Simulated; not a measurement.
# BeGeSb2 (II-IV-V2 ordering on zincblende lattice): maximally localised Wannier functions, part 2 of 4

Where do the localised orbitals of BeGeSb2 (II-IV-V2 ordering on zincblende lattice) sit, how far are they spread, and how do the settings change that? The runs, in order: PBE, anion s p, 4×4×4; PBE, anion s p, 4×4×2; PBE, anion s p, 6×6×4; PBE, anion p, 4×4×4; PBE, all s p, disentangled, 4×4×4; r2SCAN, anion s p, 4×4×4; r2SCAN, all s p, disentangled, 4×4×4; r2SCAN, anion p, 4×4×4 (level, trial orbitals, Wannier mesh).

Plane waves, PAW; no spin-orbit coupling unless a run is so named. The steps go on from the part before.

### Step 4. PBE, anion s p, 6×6×4

The input, input.yaml:

```yaml
crystal:
  lattice:
    - [4.1745184527, 0.0, 0.0]
    - [0.0, 4.1745184527, 0.0]
    - [0.0, 0.0, 5.8346868276]
  atoms:
    - { symbol: Be, position: [0.0, 0.0, 0.0] }
    - { symbol: Sb, position: [0.0, 0.5, 0.2194401828] }
    - { symbol: Ge, position: [0.5, 0.5, 0.5] }
    - { symbol: Sb, position: [0.5, 0.0, 0.7805598172] }
kpoints:
  mp_grid: { grid: [6, 6, 4] }
  band_path:
    path:
      - [[0.0, 0.0, 0.0], [0.0, 0.5, 0.0], [0.5, 0.5, -1.152984891324e-34], [0.0, 0.0, 0.0], [1.45332585999e-51, 0.0, 0.5], [1.45332585999e-51, 0.5, 0.5], [0.5, 0.5, 0.5], [1.45332585999e-51, 0.0, 0.5]]
      - [[0.0, 0.5, 0.0], [1.45332585999e-51, 0.5, 0.5]]
      - [[0.5, 0.5, -1.152984891324e-34], [0.5, 0.5, 0.5]]
    npoints: 10
hamiltonian:
  xc: pbe
scf:
  occupations: { method: fermi_dirac, width: 0.02 }
  n_extra_bands: 6
output:
  forces: false
  stress: false
  eigenvalues: true
  wannier:
    kmesh: [6, 6, 4]
    projections:
      - { species: Sb, l: s, shell: 5 }
      - { species: Sb, l: p, shell: 5 }
      - { species: Ge, l: s, shell: 4 }
      - { species: Ge, l: p, shell: 4 }
    minimise: true
    write_hr: true
    conv_tol: 1.0e-08
    max_iter: 3000
```

Started as:

```bash
$ dft run input.yaml --threads 4 --pin off --max-ram 3686MiB --backend cpu --events-out ev --progress --plain --runs-dir out
```

Log:

```text
Warning: RAYON_NUM_THREADS=4 ignored (pool sized by the plan → 4); use --threads N
scf.n_extra_bands = 6 over 23 filled bands (N_el = 46.0): the run solves 29 bands
Engine: dft, aarch64-unknown-linux-gnu
Pseudopotentials: kind: paw
Pseudopotential: Be, paw, valence charge 2, recommended cutoff 420 eV (normal), Be.paw
Pseudopotential: Sb, paw, valence charge 15, recommended cutoff 420 eV (normal), Sb.paw
Pseudopotential: Ge, paw, valence charge 14, recommended cutoff 420 eV (normal), Ge.paw
Functional definition: PBE
  parameter kappa = 0.804
  parameter beta = 0.06672455060314922
  exchange = pbe_x(kappa = kappa, mu = beta*pi^2/3)
  correlation = pbe_c(beta = beta)
Crystal: 4 atoms, lattice volume = 101.679 Å³
Basis set: ecut = 420 eV, 1939 PW (Γ)
Bands: 29, of which v1, the nominal top of the filled ones, is band 23 counted from 1 (22 counted from 0)
Symmetry: 8 space group operations
Space group: P-4m2 (ITA 115), of the structure as read, at distance tolerance 4.7e-5 Å
k-points: 30 of 144 (time reversal used)
Non-local potential: Be, projectors of the file, l = 0: 2, l = 1: 2, l = 2: 1
Non-local potential: Sb, projectors of the file, l = 0: 2, l = 1: 2, l = 2: 2, l = 3: 2
Non-local potential: Ge, projectors of the file, l = 0: 2, l = 1: 2, l = 2: 3, l = 3: 1
PAW form: soft (Blöchl's): semilocal exchange-correlation on the pseudo side does not see the compensation charge
PAW one-centre angular grid: Be, 110 points (default); XC on 64 Gauss nodes
PAW one-centre angular grid: Sb, 590 points (default); XC on 64 Gauss nodes
PAW one-centre angular grid: Ge, 590 points (default); XC on 64 Gauss nodes
Initial density: superposition of atomic densities (neutral atoms: chi_scale 0, normalization atom), corrected by the library's trained network
Initial wavefunctions: pseudopotential atomic-orbital guess
Functional: x = pbe(κ = 0.804, μ = 0.2195149727645171), c = pbe(β = 0.06672455060314922)
SCF iter   1: F=—  HF=-17356.518948 eV  |F-HF|=—  |Δ(HF+E_count)|=         —  Δρ=1.40e-3  dr2=5.12e-3  ethr=1.77e-3  ⟨swp⟩=7.4  Hψ=4158  notcnv=0  defer=1
preconditioner: auto → Resta (q_TF=auto, 2.390 Å⁻¹)  ε∞=4.0  [insulator: Δε(μ)=0.112 eV  Ē_g=8.524 eV  σ=0.020 eV  W_gap=0.74  n_scr=28 (ndim 8)  ℏωp=14.7 eV  f_vac=0.036  D(μ)=0.53/eV (n_scr^D=0)  ε∞_Penn≈4.0]
SCF iter   2: F=—  HF=-17356.516813 eV  |F-HF|=—  |Δ(HF+E_count)|=   2.14e-3  Δρ=8.01e-4  dr2=1.67e-3  ethr=1.11e-5  ⟨swp⟩=2.1  Hψ=1833  notcnv=0  defer=40
SCF iter   3: F=—  HF=-17356.516710 eV  |F-HF|=—  |Δ(HF+E_count)|=   1.03e-4  Δρ=3.47e-4  dr2=1.82e-4  ethr=3.62e-6  ⟨swp⟩=2.7  Hψ=1504  notcnv=0  defer=40
SCF iter   4: F=—  HF=-17356.516786 eV  |F-HF|=—  |Δ(HF+E_count)|=   7.61e-5  Δρ=1.59e-4  dr2=4.71e-5  ethr=3.95e-7  ⟨swp⟩=2.0  Hψ=972  notcnv=0  defer=40
SCF iter   5: F=—  HF=-17356.516817 eV  |F-HF|=—  |Δ(HF+E_count)|=   3.10e-5  Δρ=3.57e-5  dr2=2.00e-6  ethr=1.02e-7  ⟨swp⟩=2.0  Hψ=1070  notcnv=0  defer=40
SCF iter   6: F=—  HF=-17356.516819 eV  |F-HF|=—  |Δ(HF+E_count)|=   2.59e-6  Δρ=1.28e-5  dr2=1.67e-7  ethr=4.36e-9  ⟨swp⟩=2.0  Hψ=1520  notcnv=0  defer=40
SCF iter   7: F=-17356.516820 eV  HF=-17356.516820 eV  |F-HF|=2.08e-8  |Δ(HF+E_count)|=   2.49e-7  Δρ=4.90e-6  dr2=2.11e-8  ethr=2.17e-10  ⟨swp⟩=7.5  Hψ=2764  notcnv=0
SCF 1 converged in 7 iterations: F = -17356.516820 eV  dr2 = 2.11e-8
NSCF: frozen V_eff on 93 k-points
NSCF: frozen V_eff on 33 k-points
the Wannier pass solved 33 of the 144 points of its mesh, and has the states at the others by symmetry: states obtained by the crystal's operations at points that were solved too leave a residual of 2.04e-13 eV (read by the count's bands and the next), within 6.67e-6 eV
NSCF: frozen V_eff on 33 k-points
the Wannier pass solved 33 of the 144 points of its mesh, and has the states at the others by symmetry: states obtained by the crystal's operations at points that were solved too leave a residual of 3.01e-13 eV (read by the count's bands and the next), within 6.67e-6 eV
SCF converged after 7 iterations
Free energy (F): -17356.516820 eV
Harris-Foulkes:  -17356.516820 eV  (|F-HF|=2.08e-8)
Internal energy: -17356.516142 eV  (E = F + TS)
E sigma→0 (E₀):  -17356.516481 eV
Entropy (-TS):   -0.000678 eV (-0.169 meV/atom)
Fermi energy:    7.819749 eV
--- Per-component energies (eV) ---
  E_band       = -542.967920
  E_kinetic    = 544.747511
  E_local      = -6203.985642  (includes V_loc(G=0)·N_el)
  E_nonlocal   = 1149.358091
  E_hartree    = 2775.433684
  E_xc         = -370.831808
  E_vxc        = -276.186227  (∫ρ·V_xc dr)
  E_paw        = -11232.678818  (= ΣΔE_a)
  E_vpaw       = -1307.778709  (= ΣTr[D̂ρ^β])
  E_aug_tail   = 0.000327  (compensation charges beyond the density's cutoff)
  E_ewald      = -4018.559486
  E_smearing   = -0.000678  (= −TS)
  E_closure    = -0.000000  (closes the sum)
  Σ components = -17356.516820   (vs F -17356.516820, Δ=0.00e0)
--- Band table (eV; the first three rows and the last of 30) ---
  k-point 0: bands = ["-20.9777", "-20.9777", "-20.9741", "-20.9728", "-20.8729", "-20.8656", "-20.8455", "-20.8455", "-20.8280", "-20.8269", "-16.9564", "-16.9517", "-16.9517", "-16.9425", "-16.9380", "-4.1432", "-1.2033", "0.7253", "5.0000", "5.0000", "7.5610", "7.8895", "7.9499", "7.9499", "9.3787", "10.3232", "10.3232", "10.5053", "10.5897"]
  k-point 1: bands = ["-20.9777", "-20.9777", "-20.9742", "-20.9727", "-20.8723", "-20.8663", "-20.8456", "-20.8456", "-20.8279", "-20.8270", "-16.9564", "-16.9518", "-16.9518", "-16.9425", "-16.9380", "-3.9483", "-1.9777", "1.7497", "5.2464", "5.2464", "6.2092", "7.1346", "7.1346", "8.3816", "9.5628", "10.3212", "11.3800", "11.3800", "11.4123"]
  k-point 2: bands = ["-20.9776", "-20.9776", "-20.9742", "-20.9725", "-20.8714", "-20.8672", "-20.8457", "-20.8457", "-20.8278", "-20.8271", "-16.9564", "-16.9518", "-16.9518", "-16.9424", "-16.9380", "-3.6184", "-2.6639", "2.8479", "5.0292", "5.7989", "5.7989", "6.2152", "6.2152", "8.8761", "9.0045", "11.1386", "11.5272", "12.6744", "12.6744"]
  k-point 29: bands = ["-20.9826", "-20.9745", "-20.9660", "-20.9660", "-20.8727", "-20.8727", "-20.8519", "-20.8414", "-20.8195", "-20.8195", "-16.9573", "-16.9573", "-16.9453", "-16.9432", "-16.9401", "-1.2125", "-1.2125", "-0.8989", "3.3826", "3.4863", "4.4011", "4.4011", "5.0395", "10.8274", "11.6894", "11.7670", "11.7670", "13.0292", "13.1621"]
Wannier search: line search 1 of at most 3000: gauge-dependent spread (as the search counts it) 10.9174296 Å², largest recent change 2.6e0 Å² and fall left 1.5e-2 Å² against conv_tol 1.0e-8 Å², 0 stops escaped
WARN: <dir> 420 periodic images of 396 elements of H(R) lie 4.88e-4 to 1.95e-3 Å beyond their element's nearest image, near the 9.77e-4 Å window within which an element is shared among its images; whether they share it moves the interpolated H(k) by 5.6e-2 eV (Frobenius norm, root mean square over the Brillouin zone); at the model's own mesh points H(k) does not change
```

Run time: 12 s. Hardware: 4 threads of Arm Neoverse V1, shared host; peak memory 0.5 GiB.

wannier.win names the bands that the functions span: 16-17, combinations of 18-30 (counted from 1; 23 are filled by count, though the bands overlap). Combinations are drawn from entangled bands, so such a model needn't follow any one band.

The head of wannier.spreads.toml:

```toml
omega_i_ang2 = 32.78215532632751
omega_d_ang2 = 0.11977298504679518
omega_od_ang2 = 5.917921917561454
omega_total_ang2 = 38.81985022893576
least_projectability = 0.6053697649355003
b_vectors_match_mmn = true
n_iter = 36
converged = true
rejected_fitted_steps = 1
```

The functions (centres in Å, on-site energies from the highest level of the last filled band):

| n | x | y | z | spread (Å²) | on-site (eV) | nearest atoms | distance (Å) |
| --- | --- | --- | --- | --- | --- | --- | --- |
| 1 | -0.053 | 2.087 | 1.829 | 3.367 | -3.004 | Sb2 | 0.55 |
| 2 | 2.088 | 0.053 | 4.006 | 3.367 | -3.004 | Sb4 | 0.55 |
| 3 | -0.225 | 1.416 | 0.810 | 2.588 | -3.666 | Sb2 | 0.85 |
| 4 | 0.525 | 2.091 | 1.028 | 3.861 | -1.319 | Sb2 | 0.58 |
| 5 | -0.231 | 2.756 | 0.811 | 2.581 | -3.670 | Sb2 | 0.85 |
| 6 | 2.759 | 0.225 | 5.024 | 2.588 | -3.666 | Sb4 | 0.85 |
| 7 | 1.419 | 0.231 | 5.024 | 2.581 | -3.669 | Sb4 | 0.85 |
| 8 | 2.084 | -0.525 | 4.806 | 3.861 | -1.319 | Sb4 | 0.58 |
| 9 | 2.652 | 2.087 | 3.366 | 3.508 | -1.632 | Ge3 | 0.72 |
| 10 | 2.087 | 2.652 | 2.468 | 3.504 | -1.644 | Ge3 | 0.72 |
| 11 | 1.523 | 2.087 | 3.367 | 3.504 | -1.644 | Ge3 | 0.72 |
| 12 | 2.087 | 1.523 | 2.469 | 3.508 | -1.632 | Ge3 | 0.72 |

Along the path each interpolated band stays within 0.03, 0.01, 0.04, 0.02, 0.05, 0.05, 0.05, 0.08, 0.07, 0.23, 0.60, 1.28 eV of the nearest computed level, from the lowest band up.

Misses of an eV or more mean that the model does not follow those bands.

### Step 5. PBE, anion p, 4×4×4

Changes to input.yaml since step 4:

```diff
@@ -28,8 +28,4 @@
   wannier:
-    kmesh: [6, 6, 4]
-    projections:
-      - { species: Sb, l: s, shell: 5 }
-      - { species: Sb, l: p, shell: 5 }
-      - { species: Ge, l: s, shell: 4 }
-      - { species: Ge, l: p, shell: 4 }
+    kmesh: [4, 4, 4]
+    projections: [{ species: Sb, l: p, shell: 5 }, { species: Ge, l: p, shell: 4 }]
     minimise: true
```

Started as:

```bash
$ dft run input.yaml --threads 4 --pin off --max-ram 3686MiB --backend cpu --events-out ev --progress --plain --runs-dir out
```

Log:

```text
Warning: RAYON_NUM_THREADS=4 ignored (pool sized by the plan → 4); use --threads N
scf.n_extra_bands = 6 over 23 filled bands (N_el = 46.0): the run solves 29 bands
Engine: dft, aarch64-unknown-linux-gnu
Pseudopotentials: kind: paw
Pseudopotential: Be, paw, valence charge 2, recommended cutoff 420 eV (normal), Be.paw
Pseudopotential: Sb, paw, valence charge 15, recommended cutoff 420 eV (normal), Sb.paw
Pseudopotential: Ge, paw, valence charge 14, recommended cutoff 420 eV (normal), Ge.paw
Functional definition: PBE
  parameter kappa = 0.804
  parameter beta = 0.06672455060314922
  exchange = pbe_x(kappa = kappa, mu = beta*pi^2/3)
  correlation = pbe_c(beta = beta)
Crystal: 4 atoms, lattice volume = 101.679 Å³
Basis set: ecut = 420 eV, 1939 PW (Γ)
Bands: 29, of which v1, the nominal top of the filled ones, is band 23 counted from 1 (22 counted from 0)
Symmetry: 8 space group operations
Space group: P-4m2 (ITA 115), of the structure as read, at distance tolerance 4.7e-5 Å
k-points: 30 of 144 (time reversal used)
Non-local potential: Be, projectors of the file, l = 0: 2, l = 1: 2, l = 2: 1
Non-local potential: Sb, projectors of the file, l = 0: 2, l = 1: 2, l = 2: 2, l = 3: 2
Non-local potential: Ge, projectors of the file, l = 0: 2, l = 1: 2, l = 2: 3, l = 3: 1
PAW form: soft (Blöchl's): semilocal exchange-correlation on the pseudo side does not see the compensation charge
PAW one-centre angular grid: Be, 110 points (default); XC on 64 Gauss nodes
PAW one-centre angular grid: Sb, 590 points (default); XC on 64 Gauss nodes
PAW one-centre angular grid: Ge, 590 points (default); XC on 64 Gauss nodes
Initial density: superposition of atomic densities (neutral atoms: chi_scale 0, normalization atom), corrected by the library's trained network
Initial wavefunctions: pseudopotential atomic-orbital guess
Functional: x = pbe(κ = 0.804, μ = 0.2195149727645171), c = pbe(β = 0.06672455060314922)
SCF iter   1: F=—  HF=-17356.518948 eV  |F-HF|=—  |Δ(HF+E_count)|=         —  Δρ=1.40e-3  dr2=5.12e-3  ethr=1.77e-3  ⟨swp⟩=7.4  Hψ=4158  notcnv=0  defer=1
preconditioner: auto → Resta (q_TF=auto, 2.390 Å⁻¹)  ε∞=4.0  [insulator: Δε(μ)=0.112 eV  Ē_g=8.524 eV  σ=0.020 eV  W_gap=0.74  n_scr=28 (ndim 8)  ℏωp=14.7 eV  f_vac=0.036  D(μ)=0.53/eV (n_scr^D=0)  ε∞_Penn≈4.0]
SCF iter   2: F=—  HF=-17356.516813 eV  |F-HF|=—  |Δ(HF+E_count)|=   2.14e-3  Δρ=8.01e-4  dr2=1.67e-3  ethr=1.11e-5  ⟨swp⟩=2.1  Hψ=1833  notcnv=0  defer=40
SCF iter   3: F=—  HF=-17356.516710 eV  |F-HF|=—  |Δ(HF+E_count)|=   1.03e-4  Δρ=3.47e-4  dr2=1.82e-4  ethr=3.62e-6  ⟨swp⟩=2.7  Hψ=1504  notcnv=0  defer=40
SCF iter   4: F=—  HF=-17356.516786 eV  |F-HF|=—  |Δ(HF+E_count)|=   7.61e-5  Δρ=1.59e-4  dr2=4.71e-5  ethr=3.95e-7  ⟨swp⟩=2.0  Hψ=972  notcnv=0  defer=40
SCF iter   5: F=—  HF=-17356.516817 eV  |F-HF|=—  |Δ(HF+E_count)|=   3.10e-5  Δρ=3.57e-5  dr2=2.00e-6  ethr=1.02e-7  ⟨swp⟩=2.0  Hψ=1070  notcnv=0  defer=40
SCF iter   6: F=—  HF=-17356.516819 eV  |F-HF|=—  |Δ(HF+E_count)|=   2.59e-6  Δρ=1.28e-5  dr2=1.67e-7  ethr=4.36e-9  ⟨swp⟩=2.0  Hψ=1520  notcnv=0  defer=40
SCF iter   7: F=-17356.516820 eV  HF=-17356.516820 eV  |F-HF|=2.08e-8  |Δ(HF+E_count)|=   2.49e-7  Δρ=4.90e-6  dr2=2.11e-8  ethr=2.17e-10  ⟨swp⟩=7.5  Hψ=2764  notcnv=0
SCF 1 converged in 7 iterations: F = -17356.516820 eV  dr2 = 2.11e-8
NSCF: frozen V_eff on 93 k-points
NSCF: frozen V_eff on 21 k-points
the Wannier pass solved 21 of the 64 points of its mesh, and has the states at the others by symmetry: states obtained by the crystal's operations at points that were solved too leave a residual of 3.35e-13 eV (read by the count's bands and the next), within 8.33e-6 eV
NSCF: frozen V_eff on 21 k-points
the Wannier pass solved 21 of the 64 points of its mesh, and has the states at the others by symmetry: states obtained by the crystal's operations at points that were solved too leave a residual of 1.81e-13 eV (read by the count's bands and the next), within 8.33e-6 eV
SCF converged after 7 iterations
Free energy (F): -17356.516820 eV
Harris-Foulkes:  -17356.516820 eV  (|F-HF|=2.08e-8)
Internal energy: -17356.516142 eV  (E = F + TS)
E sigma→0 (E₀):  -17356.516481 eV
Entropy (-TS):   -0.000678 eV (-0.169 meV/atom)
Fermi energy:    7.819749 eV
--- Per-component energies (eV) ---
  E_band       = -542.967920
  E_kinetic    = 544.747511
  E_local      = -6203.985642  (includes V_loc(G=0)·N_el)
  E_nonlocal   = 1149.358091
  E_hartree    = 2775.433684
  E_xc         = -370.831808
  E_vxc        = -276.186227  (∫ρ·V_xc dr)
  E_paw        = -11232.678818  (= ΣΔE_a)
  E_vpaw       = -1307.778709  (= ΣTr[D̂ρ^β])
  E_aug_tail   = 0.000327  (compensation charges beyond the density's cutoff)
  E_ewald      = -4018.559486
  E_smearing   = -0.000678  (= −TS)
  E_closure    = -0.000000  (closes the sum)
  Σ components = -17356.516820   (vs F -17356.516820, Δ=0.00e0)
--- Band table (eV; the first three rows and the last of 30) ---
  k-point 0: bands = ["-20.9777", "-20.9777", "-20.9741", "-20.9728", "-20.8729", "-20.8656", "-20.8455", "-20.8455", "-20.8280", "-20.8269", "-16.9564", "-16.9517", "-16.9517", "-16.9425", "-16.9380", "-4.1432", "-1.2033", "0.7253", "5.0000", "5.0000", "7.5610", "7.8895", "7.9499", "7.9499", "9.3787", "10.3232", "10.3232", "10.5053", "10.5897"]
  k-point 1: bands = ["-20.9777", "-20.9777", "-20.9742", "-20.9727", "-20.8723", "-20.8663", "-20.8456", "-20.8456", "-20.8279", "-20.8270", "-16.9564", "-16.9518", "-16.9518", "-16.9425", "-16.9380", "-3.9483", "-1.9777", "1.7497", "5.2464", "5.2464", "6.2092", "7.1346", "7.1346", "8.3816", "9.5628", "10.3212", "11.3800", "11.3800", "11.4123"]
  k-point 2: bands = ["-20.9776", "-20.9776", "-20.9742", "-20.9725", "-20.8714", "-20.8672", "-20.8457", "-20.8457", "-20.8278", "-20.8271", "-16.9564", "-16.9518", "-16.9518", "-16.9424", "-16.9380", "-3.6184", "-2.6639", "2.8479", "5.0292", "5.7989", "5.7989", "6.2152", "6.2152", "8.8761", "9.0045", "11.1386", "11.5272", "12.6744", "12.6744"]
  k-point 29: bands = ["-20.9826", "-20.9745", "-20.9660", "-20.9660", "-20.8727", "-20.8727", "-20.8519", "-20.8414", "-20.8195", "-20.8195", "-16.9573", "-16.9573", "-16.9453", "-16.9432", "-16.9401", "-1.2125", "-1.2125", "-0.8989", "3.3826", "3.4863", "4.4011", "4.4011", "5.0395", "10.8274", "11.6894", "11.7670", "11.7670", "13.0292", "13.1621"]
Wannier search: line search 1 of at most 3000: gauge-dependent spread (as the search counts it) 3.9702631 Å², largest recent change 1.0e0 Å² and fall left 4.2e-3 Å² against conv_tol 1.0e-8 Å², 0 stops escaped
```

Wall time 8.9 s (4 threads of Arm Neoverse V1, shared host); peak memory 0.43 GiB.

wannier.win names the bands that the functions span: combinations of 18-30 (counted from 1; 23 are filled by count, though the bands overlap). Combinations are drawn from entangled bands, so such a model needn't follow any one band.

The head of wannier.spreads.toml:

```toml
omega_i_ang2 = 34.15594918352711
omega_d_ang2 = 0.08786729973924212
omega_od_ang2 = 3.6047488531638856
omega_total_ang2 = 37.84856533643024
least_projectability = 0.3205583342309702
b_vectors_match_mmn = true
n_iter = 21
converged = true
rejected_fitted_steps = 0
```

The functions (centres in Å, on-site energies from the highest level of the last filled band):

| n | x | y | z | spread (Å²) | on-site (eV) | nearest atoms | distance (Å) |
| --- | --- | --- | --- | --- | --- | --- | --- |
| 1 | 0.000 | 2.442 | 0.982 | 3.675 | -2.063 | Sb2 | 0.46 |
| 2 | 0.000 | 2.087 | 1.230 | 4.249 | -1.191 | Sb2 | 0.05 |
| 3 | 0.000 | 1.733 | 0.982 | 3.675 | -2.063 | Sb2 | 0.46 |
| 4 | 2.442 | 0.000 | 4.853 | 3.675 | -2.063 | Sb4 | 0.46 |
| 5 | 1.733 | 0.000 | 4.853 | 3.675 | -2.063 | Sb4 | 0.46 |
| 6 | 2.087 | 0.000 | 4.605 | 4.249 | -1.191 | Sb4 | 0.05 |
| 7 | 2.087 | 2.087 | 2.917 | 5.377 | 1.334 | Ge3 | 0.00 |
| 8 | 2.087 | 2.087 | 3.158 | 4.637 | 0.680 | Ge3 | 0.24 |
| 9 | 2.087 | 2.087 | 2.677 | 4.637 | 0.680 | Ge3 | 0.24 |

The largest hoppings ⟨m, 0|H|n, R⟩, one of each Hermitian pair (signs follow the phases of the functions):

| m | n | R | distance (Å) | t (eV) |
| --- | --- | --- | --- | --- |
| 2 | 7 | 0 0 0 | 2.68 | 1.652 |
| 6 | 7 | 0 0 0 | 2.68 | -1.652 |
| 7 | 6 | 0 1 0 | 2.68 | 1.652 |
| 7 | 2 | 1 0 0 | 2.68 | -1.652 |
| 8 | 2 | 1 0 0 | 2.84 | 1.261 |
| 9 | 6 | 0 1 0 | 2.84 | 1.261 |
| 6 | 9 | 0 0 0 | 2.84 | 1.261 |
| 2 | 8 | 0 0 0 | 2.84 | 1.261 |
| 9 | 5 | 0 1 0 | 3.04 | -0.842 |
| 8 | 3 | 1 0 0 | 3.04 | -0.842 |
| 8 | 1 | 1 0 0 | 3.04 | -0.842 |
| 9 | 4 | 0 1 0 | 3.04 | 0.842 |
| 5 | 9 | 0 0 0 | 3.04 | 0.842 |
| 1 | 8 | 0 0 0 | 3.04 | 0.842 |

Interpolated bands at the corners of the path, eV from the highest level of the last filled band (the lowest 1 left out):

| point | e2 | e3 | e4 | e5 | e6 | e7 | e8 | e9 |
| --- | --- | --- | --- | --- | --- | --- | --- | --- |
| Γ | -2.95 | -2.95 | -0.39 | 0.00 | 0.00 | 1.74 | 2.37 | 2.37 |
| X | -4.05 | -3.16 | -2.45 | -1.81 | -1.08 | 3.25 | 3.67 | 4.59 |
| M | -4.89 | -3.44 | -2.87 | -2.87 | -2.06 | 1.36 | 1.36 | 8.01 |
| Γ | -2.95 | -2.95 | -0.39 | 0.00 | 0.00 | 1.74 | 2.37 | 2.37 |
| Z | -2.15 | -2.15 | -1.73 | -1.73 | 0.67 | 1.06 | 4.72 | 4.72 |
| R | -5.43 | -1.70 | -1.66 | -1.02 | -0.87 | 2.82 | 3.13 | 3.51 |
| A | -4.57 | -4.46 | -3.55 | -3.55 | -2.91 | 3.74 | 3.82 | 3.82 |
| Z | -2.15 | -2.15 | -1.73 | -1.73 | 0.67 | 1.06 | 4.72 | 4.72 |
| X | -4.05 | -3.16 | -2.45 | -1.81 | -1.08 | 3.25 | 3.67 | 4.59 |
| R | -5.43 | -1.70 | -1.66 | -1.02 | -0.87 | 2.82 | 3.13 | 3.51 |
| M | -4.89 | -3.44 | -2.87 | -2.87 | -2.06 | 1.36 | 1.36 | 8.01 |
| A | -4.57 | -4.46 | -3.55 | -3.55 | -2.91 | 3.74 | 3.82 | 3.82 |

Along the path each interpolated band stays within 2.13, 0.78, 0.50, 0.64, 0.28, 1.45, 0.76, 0.40, 0.85 eV of the nearest computed level, from the lowest band up.

Misses of an eV or more mean that the model does not follow those bands.

(Continued in part 3 of 4.)
